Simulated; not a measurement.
Predict the output of the script below (Python API).

Script `c2h3fs.py`:
```python
# -*- coding: utf-8 -*-
'''X-H bond energies of C2H3FS without relaxation.'''

import dft as az


def energy_of(molecule, charge=0, unpaired=0):
    calc = molecule.calculation().basis(gaussian='def2-TZVPP').functional('b3lyp')
    if charge:
        calc = calc.charge(charge)
    if unpaired:
        calc = calc.spin('collinear', total=unpaired)
    return calc.run(threads=1).report['free_energy_ev']

def without(molecule, index):
    rest = az.Crystal.molecule()
    for i, site in enumerate(molecule.cartesian_sites):
        if i != index:
            rest = rest.atom(site.symbol, site.position_ang)
    return rest

geometry_ang = [
    ('F', (-0.7123, -1.008, -1.1012)),
    ('C', (-0.5754, -0.6654, 0.1851)),
    ('C', (0.2033, 0.3189, 0.5767)),
    ('S', (1.2029, 1.3199, -0.5096)),
    ('H', (-1.1506, -1.3196, 0.8065)),
    ('H', (0.3504, 0.5314, 1.6499)),
    ('H', (0.7429, 0.7549, -1.653)),
]
geometry = az.Crystal.molecule()
for symbol, xyz in geometry_ang:
    geometry = geometry.atom(symbol, xyz)

whole = energy_of(geometry, 0)
hydrogen = energy_of(az.Crystal.molecule().atom('H', (0, 0, 0)), 0, 1)
print(f'E(molecule) = {whole:.5f} eV, E(H) = {hydrogen:.5f} eV')
for index in [4, 5, 6]:
    radical = energy_of(without(geometry, index), 0, 1)
    print(f'H{index}: homolysis {(radical + hydrogen - whole):.3f} eV')
    anion = energy_of(without(geometry, index), -1)
    print(f'H{index}: loss of a proton {(anion - whole):.3f} eV')
```

Output of `python c2h3fs.py`:
```text
E(molecule) = -15677.18289 eV, E(H) = -13.66431 eV
H4: homolysis 5.158 eV
H4: loss of a proton 17.287 eV
H5: homolysis 5.280 eV
H5: loss of a proton 17.042 eV
H6: homolysis 3.671 eV
H6: loss of a proton 15.367 eV
```

What to keep in mind:
- Total energies depend on the basis set; only differences at equal settings carry meaning.
- The geometry is a force-field or estimated start, not a minimum of this method, and the basis set is short of its limit. All parts are taken at fixed geometry, without zero-point energy.
- b3lyp holds the VWN-RPA fit, as in Gaussian; the form of ORCA and Turbomole is b3lyp5.
- Anions want diffuse functions, which this basis lacks.
- Finished in 58 s on 1 thread of Arm Neoverse V1 (shared host), peak memory 0.56 GiB.
